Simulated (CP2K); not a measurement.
# PBE/DZVP-MOLOPT-SR-GTH (core potential) run of CHClFNSi (SMILES FC1=N[SiH]1Cl), part 2 of 2

CP2K 2026.2. The steps go on from the part before.

## (3) The doublet cation, same level

Input file calc.inp:

```
&GLOBAL
 PROJECT_NAME calc
 RUN_TYPE ENERGY
 PRINT_LEVEL MEDIUM
&END GLOBAL

&FORCE_EVAL
 METHOD Quickstep
 &DFT
  BASIS_SET_FILE_NAME BASIS_MOLOPT
  POTENTIAL_FILE_NAME GTH_POTENTIALS
  CHARGE 1
  MULTIPLICITY 2
  SPIN_POLARIZED T
  &QS
   METHOD GPW
   EPS_DEFAULT 1.0E-10
  &END QS
  # real-space grids
  &MGRID
   CUTOFF 400
   REL_CUTOFF 50
   NGRIDS 4
  &END MGRID
  &POISSON
   PERIODIC NONE
   POISSON_SOLVER MULTIPOLE
  &END POISSON
  # self-consistent field
  &SCF
   SCF_GUESS ATOMIC
   EPS_SCF 1.0E-06
   MAX_SCF 50
   &OT ON
    MINIMIZER DIIS
    PRECONDITIONER FULL_SINGLE_INVERSE
   &END OT
   &OUTER_SCF
    EPS_SCF 1.0E-06
    MAX_SCF 8
   &END OUTER_SCF
  &END SCF
  # functional
  &XC
   &XC_FUNCTIONAL PBE
   &END XC_FUNCTIONAL
  &END XC
  &PRINT
   &MOMENTS
    PERIODIC F
    REFERENCE COM
    MAX_MOMENT 1
   &END MOMENTS
   &MO_CUBES
    NLUMO 5
    NHOMO -1
    WRITE_CUBE F
   &END MO_CUBES
   &HIRSHFELD OFF
   &END HIRSHFELD
  &END PRINT
 &END DFT
 # atoms, cell and kinds
 &SUBSYS
  &CELL
   ABC [angstrom] 9.1 11.4 9.6
   PERIODIC NONE
  &END CELL
  &COORD
   F      0.158300    -2.281300    -0.638700
   C      0.216600    -1.043700    -0.212100
   N      1.240300    -0.391700     0.161000
   Si    -0.233900     0.593200     0.234800
   Cl    -0.525700     2.070200    -1.116500
   H     -0.813600     0.989400     1.525400
  &END COORD
  &TOPOLOGY
   &CENTER_COORDINATES
   &END CENTER_COORDINATES
  &END TOPOLOGY
  &KIND F
   BASIS_SET DZVP-MOLOPT-SR-GTH-q7
   POTENTIAL GTH-PBE-q7
  &END KIND
  &KIND C
   BASIS_SET DZVP-MOLOPT-SR-GTH-q4
   POTENTIAL GTH-PBE-q4
  &END KIND
  &KIND N
   BASIS_SET DZVP-MOLOPT-SR-GTH-q5
   POTENTIAL GTH-PBE-q5
  &END KIND
  &KIND Si
   BASIS_SET DZVP-MOLOPT-SR-GTH-q4
   POTENTIAL GTH-PBE-q4
  &END KIND
  &KIND Cl
   BASIS_SET DZVP-MOLOPT-SR-GTH-q7
   POTENTIAL GTH-PBE-q7
  &END KIND
  &KIND H
   BASIS_SET DZVP-MOLOPT-SR-GTH-q1
   POTENTIAL GTH-PBE-q1
  &END KIND
 &END SUBSYS
&END FORCE_EVAL
```

Started as:

```
OMP_NUM_THREADS=1 cp2k.psmp -i calc.inp -o calc.out
```

Standard output:

```text
CP2K| version string:                                       CP2K version 2026.2
 CP2K| Input file name                                                  calc.inp

 GLOBAL| Basis set file name                                        BASIS_MOLOPT
 GLOBAL| Potential file name                                      GTH_POTENTIALS
 GLOBAL| Coordinate file name                                      __STD_INPUT__
 GLOBAL| Method name                                                        CP2K
 GLOBAL| Project name                                                       calc
 GLOBAL| Run type                                                         ENERGY
 GLOBAL| FFT library                                                       FFTW3
 GLOBAL| Diagonalization library                                       ScaLAPACK
 GLOBAL| Global print level                                               MEDIUM
 GLOBAL| Total number of message passing processes                             1
 GLOBAL| Number of threads for this process                                    1
 GLOBAL| CPU model name                                                  UNKNOWN

 CELL| Volume [angstrom^3]:                                           995.904000
 CELL| Vector a [angstrom]:       9.100     0.000     0.000   |a| =     9.100000
 CELL| Vector b [angstrom]:       0.000    11.400     0.000   |b| =    11.400000
 CELL| Vector c [angstrom]:       0.000     0.000     9.600   |c| =     9.600000
 CELL| Angle (b,c), alpha [degree]:                                    90.000000
 CELL| Angle (a,c), beta  [degree]:                                    90.000000
 CELL| Angle (a,b), gamma [degree]:                                    90.000000
 CELL| Numerically orthorhombic:                                             YES
 CELL| Periodicity                                                          NONE

 GENERATE|  Preliminary Number of Bonds generated:                             0
 GENERATE|  Achieved consistency in connectivity generation.

 PW_GRID| Information for grid number                                          1
 PW_GRID| Cutoff [a.u.]                                                     24.5
 PW_GRID| spherical cutoff:                                                   NO
 PW_GRID|   Bounds   1              0      49                Points:          50
 PW_GRID|   Bounds   2              0      49                Points:          50
 PW_GRID|   Bounds   3              0      49                Points:          50
 PW_GRID| Volume element (a.u.^3)  0.5377E-01     Volume (a.u.^3)      6720.6934
 PW_GRID| Grid span                                                    HALFSPACE

 DFT| Spin unrestricted (spin-polarized) Kohn-Sham calculation               UKS
 DFT| Multiplicity                                                             2
 DFT| Number of spin states                                                    2
 DFT| Charge                                                                   1
 DFT| Self-interaction correction (SIC)                                       NO
 DFT| Cutoffs: density                                              1.000000E-10
 DFT|          gradient                                             1.000000E-10
 DFT|          tau                                                  1.000000E-10
 DFT|          cutoff_smoothing_range                               0.000000E+00
 DFT| XC density smoothing                                                  NONE
 DFT| XC derivatives                                                          PW

 FUNCTIONAL| PBE:

 QS| Method:                                                                 GPW
 QS| Density plane wave grid type                        NON-SPHERICAL FULLSPACE
 QS| Number of grid levels:                                                    4
 QS| Density cutoff [a.u.]:                                                200.0
 QS| Multi grid cutoff [a.u.]: 1) grid level                               200.0
 QS|                           2) grid level                                66.7
 QS|                           3) grid level                                22.2
 QS|                           4) grid level                                 7.4
 QS| Grid level progression factor:                                          3.0
 QS| Relative density cutoff [a.u.]:                                        25.0
 QS| Interaction thresholds: eps_pgf_orb:                                1.0E-05
 QS|                         eps_filter_matrix:                          0.0E+00
 QS|                         eps_core_charge:                            1.0E-12
 QS|                         eps_rho_gspace:                             1.0E-10
 QS|                         eps_rho_rspace:                             1.0E-10
 QS|                         eps_gvg_rspace:                             1.0E-05
 QS|                         eps_ppl:                                    1.0E-02
 QS|                         eps_ppnl:                                   1.0E-07

 ATOMIC KIND INFORMATION

  1. Atomic kind: F                                     Number of atoms:       1

     Orbital Basis Set                                     DZVP-MOLOPT-SR-GTH-q7

       Number of orbital shell sets:                                           1
       Number of orbital shells:                                               5
       Number of primitive Cartesian functions:                                5
[... 214 lines left out ...]
  Step     Update method      Time    Convergence         Total energy    Change
[... 3 lines left out ...]
  Decoupling Energy:                                               0.0985715335
[... 3 lines left out ...]
  Decoupling Energy:                                               0.0943229863
[... 3 lines left out ...]
  Decoupling Energy:                                               0.0942992766
[... 3 lines left out ...]
  Decoupling Energy:                                               0.0931923556
[... 3 lines left out ...]
  Decoupling Energy:                                               0.0927820569
[... 3 lines left out ...]
  Decoupling Energy:                                               0.0927226386
[... 3 lines left out ...]
  Decoupling Energy:                                               0.0926918687
[... 3 lines left out ...]
  Decoupling Energy:                                               0.0926777372
[... 3 lines left out ...]
  Decoupling Energy:                                               0.0926933354
[... 3 lines left out ...]
  Decoupling Energy:                                               0.0926930351
[... 3 lines left out ...]
  Decoupling Energy:                                               0.0926995376
[... 3 lines left out ...]
  Decoupling Energy:                                               0.0926930290
[... 3 lines left out ...]
  Decoupling Energy:                                               0.0926994324
[... 3 lines left out ...]
  Decoupling Energy:                                               0.0927162478
[... 3 lines left out ...]
  Decoupling Energy:                                               0.0927152850
[... 3 lines left out ...]
  Decoupling Energy:                                               0.0927120986
[... 3 lines left out ...]
  Decoupling Energy:                                               0.0926910205
[... 3 lines left out ...]
  Decoupling Energy:                                               0.0926959151
[... 3 lines left out ...]
  Decoupling Energy:                                               0.0926934967
[... 3 lines left out ...]
  Decoupling Energy:                                               0.0926922465
[... 3 lines left out ...]
  Decoupling Energy:                                               0.0926957871
[... 3 lines left out ...]
  Decoupling Energy:                                               0.0926926377
[... 3 lines left out ...]
  Decoupling Energy:                                               0.0926852817
[... 3 lines left out ...]
  Decoupling Energy:                                               0.0926873688
[... 3 lines left out ...]
  Decoupling Energy:                                               0.0926889687
[... 12 lines left out ...]
  Hartree energy:                                              62.34520303693388
[... 2 lines left out ...]
  Total energy:                                               -58.98636557561287
[... 15 lines left out ...]
  Step     Update method      Time    Convergence         Total energy    Change
[... 3 lines left out ...]
  Decoupling Energy:                                               0.0926840330
[... 3 lines left out ...]
  Decoupling Energy:                                               0.0926820167
[... 3 lines left out ...]
  Decoupling Energy:                                               0.0926836416
[... 3 lines left out ...]
  Decoupling Energy:                                               0.0926842391
[... 3 lines left out ...]
  Decoupling Energy:                                               0.0926841192
[... 3 lines left out ...]
  Decoupling Energy:                                               0.0926841075
[... 3 lines left out ...]
  Decoupling Energy:                                               0.0926841562
[... 1 line left out ...]
  Decoupling Energy:                                               0.0926841683
    15 OT DIIS     0.80E-01    2.0     0.00000103       -58.9863994457 -6.05E-10
  Decoupling Energy:                                               0.0926841713
    16 OT DIIS     0.80E-01    2.0     0.00000072       -58.9863994461 -3.68E-10

  *** SCF run converged in    16 steps ***

  Electronic density on regular grids:        -27.0000000659       -0.0000000659
  Core density on regular grids:               27.9999999980       -0.0000000020
  Total charge density on r-space grids:        0.9999999321
  Total charge density g-space grids:           0.9999999321

  Overlap energy of the core charge distribution:               0.00000049765773
  Self energy of the core charge distribution:               -147.88029367324978
  Core Hamiltonian energy:                                     39.56321042047495
  Hartree energy:                                              62.34655711665938
  Exchange-correlation energy:                                -13.01587380761255

  Total energy:                                               -58.98639944607027

  outer SCF iter =    2 RMS gradient =   0.72E-06 energy =        -58.9863994461
  outer SCF loop converged in   2 iterations or   66 steps

  Integrated spin density:                                          1.0000000010
  Integrated absolute spin density:                                 1.0595575539
  Ideal and single determinant S**2 :                    0.750000       0.753266

 !-----------------------------------------------------------------------------!
                     Mulliken Population Analysis

 #  Atom  Element  Kind  Atomic population (alpha,beta) Net charge  Spin moment
       1     F        1         3.524862     3.456528     0.018610     0.068333
       2     C        2         1.980143     1.795489     0.224368     0.184654
       3     N        3         2.723220     2.193209     0.083570     0.530011
       4     Si       4         1.825055     1.728041     0.446903     0.097014
       5     Cl       5         3.494951     3.374057     0.130992     0.120893
       6     H        6         0.451769     0.452675     0.095557    -0.000906
 # Total charge and spin       14.000000    13.000000     1.000000     1.000000

 !-----------------------------------------------------------------------------!

 ELECTRIC/MAGNETIC MOMENTS
  Reference Point [Bohr]              8.14255343     11.48298011      7.92752528
  Charges
    Electronic=    -27.00000000    Core=    28.00000000    Total=     1.00000000
  Dipoles are based on the traditional operator.
  Dipole moment [Debye]
    X= -0.7397428E+00 Y= -0.1586954E+00 Z=  0.1835279E+01  Total=      1.9851073

  Eigenvalues of the occupied subspace spin            1
 ---------------------------------------------
      -1.42382491     -1.17745696     -1.00521288     -0.82086879
      -0.78475912     -0.70117507     -0.68893226     -0.67105897
      -0.61302829     -0.60240809     -0.56119693     -0.55329886
      -0.52200788     -0.51623622
 Fermi Energy [eV] :  -14.047502

  Eigenvalues of the occupied subspace spin            2
 ---------------------------------------------
      -1.41848378     -1.16119635     -1.00125369     -0.81161150
      -0.76228878     -0.69790714     -0.67344736     -0.66138198
      -0.60984426     -0.59240916     -0.55667426     -0.53631410
      -0.51669170
 Fermi Energy [eV] :  -14.059896

  Using OT eigensolver for additional unoccupied orbitals spin            1
  Lowest Eigenvalues of the unoccupied subspace spin            1
 -----------------------------------------------------
 OT| Eigensolver reached convergence in 93 iterations
      -0.33598037     -0.29393857     -0.25937361     -0.19238890
      -0.14400139

  Using OT eigensolver for additional unoccupied orbitals spin            2
  Lowest Eigenvalues of the unoccupied subspace spin            2
 -----------------------------------------------------
 OT| Eigensolver reached convergence in 57 iterations
      -0.47559750     -0.32437621     -0.28109840     -0.25310587
      -0.18675524

 HOMO - LUMO gap [eV] :    4.905011
 HOMO - LUMO gap [eV] :    1.118230

 ENERGY| Total FORCE_EVAL ( QS ) energy [hartree]            -58.986399446070266

 MEMORY| Estimated peak process memory [MiB]                                1094

 -------------------------------------------------------------------------------
 ----                             MULTIGRID INFO                            ----
 -------------------------------------------------------------------------------
 count for grid        1:          32997          cutoff [a.u.]          200.00
 count for grid        2:          20841          cutoff [a.u.]           66.67
 count for grid        3:          12193          cutoff [a.u.]           22.22
 count for grid        4:           2496          cutoff [a.u.]            7.41
 total gridlevel count  :          68527

 -------------------------------------------------------------------------------
 -                                                                             -
 -                                T I M I N G                                  -
 -                                                                             -
 -------------------------------------------------------------------------------
 SUBROUTINE                       CALLS  ASD         SELF TIME        TOTAL TIME
                                MAXIMUM       AVERAGE  MAXIMUM  AVERAGE  MAXIMUM
 CP2K                                 1  1.0    0.186    0.186  133.295  133.295
 qs_energies                          1  2.0    0.000    0.000  132.678  132.678
 scf_env_do_scf                       1  3.0    0.000    0.000  131.666  131.666
 scf_env_do_scf_inner_loop           66  4.0    0.005    0.005  128.116  128.116
 qs_ks_update_qs_env                 68  5.0    0.001    0.001  110.501  110.501
 rebuild_ks_matrix                   66  6.0    0.000    0.000  110.496  110.496
 qs_ks_build_kohn_sham_matrix        66  7.0    0.009    0.009  110.496  110.496
 qs_vxc_create                       66  8.0    0.001    0.001   89.219   89.219
 xc_vxc_pw_create                    66  9.0    1.606    1.606   89.217   89.217
 fft_wrap_pw1pw2                   2189 10.4    0.038    0.038   82.092   82.092
 fft_wrap_pw1pw2_200               1391 11.9    0.568    0.568   79.446   79.446
 xc_pw_derive                       792 11.0    0.009    0.009   51.281   51.281
 xc_rho_set_and_dset_create          66 10.0    1.469    1.469   47.952   47.952
 fft3d_s                           2190 12.4   46.636   46.636   46.647   46.647
 xc_pw_divergence                   132 10.0    0.004    0.004   38.473   38.473
 -------------------------------------------------------------------------------

 -------------------------------------------------------------------------------
```

Run time: 2.2 min. Hardware: 1 thread of Arm Neoverse V2, shared host; peak memory 1.1 GiB.

## (4) Summary of results

The summary covers parts 1 to 2.

At PBE/DZVP-MOLOPT-SR-GTH (core potential):

```
                                          quantity         value
                    singlet CHClFNSi: total energy  -59.34115 Eh
                   singlet CHClFNSi: dipole moment        2.16 D
                     singlet CHClFNSi: HOMO energy      -6.29 eV
                     singlet CHClFNSi: LUMO energy      -1.84 eV
                   singlet CHClFNSi: HOMO–LUMO gap       4.46 eV
                      doublet cation: total energy  -58.98640 Eh
doublet cation: HOMO energy (highest over α and β)     -14.05 eV
 doublet cation: LUMO energy (lowest over α and β)     -12.94 eV
                              doublet cation: ⟨S²⟩         0.753
vertical ionisation energy (to the doublet cation)      9.653 eV
```

What this shows: The vertical ionisation energy comes to 9.65 eV (223 kcal/mol). The negative HOMO energy of the first species, 6.29 eV, lies 3.36 eV below that difference.
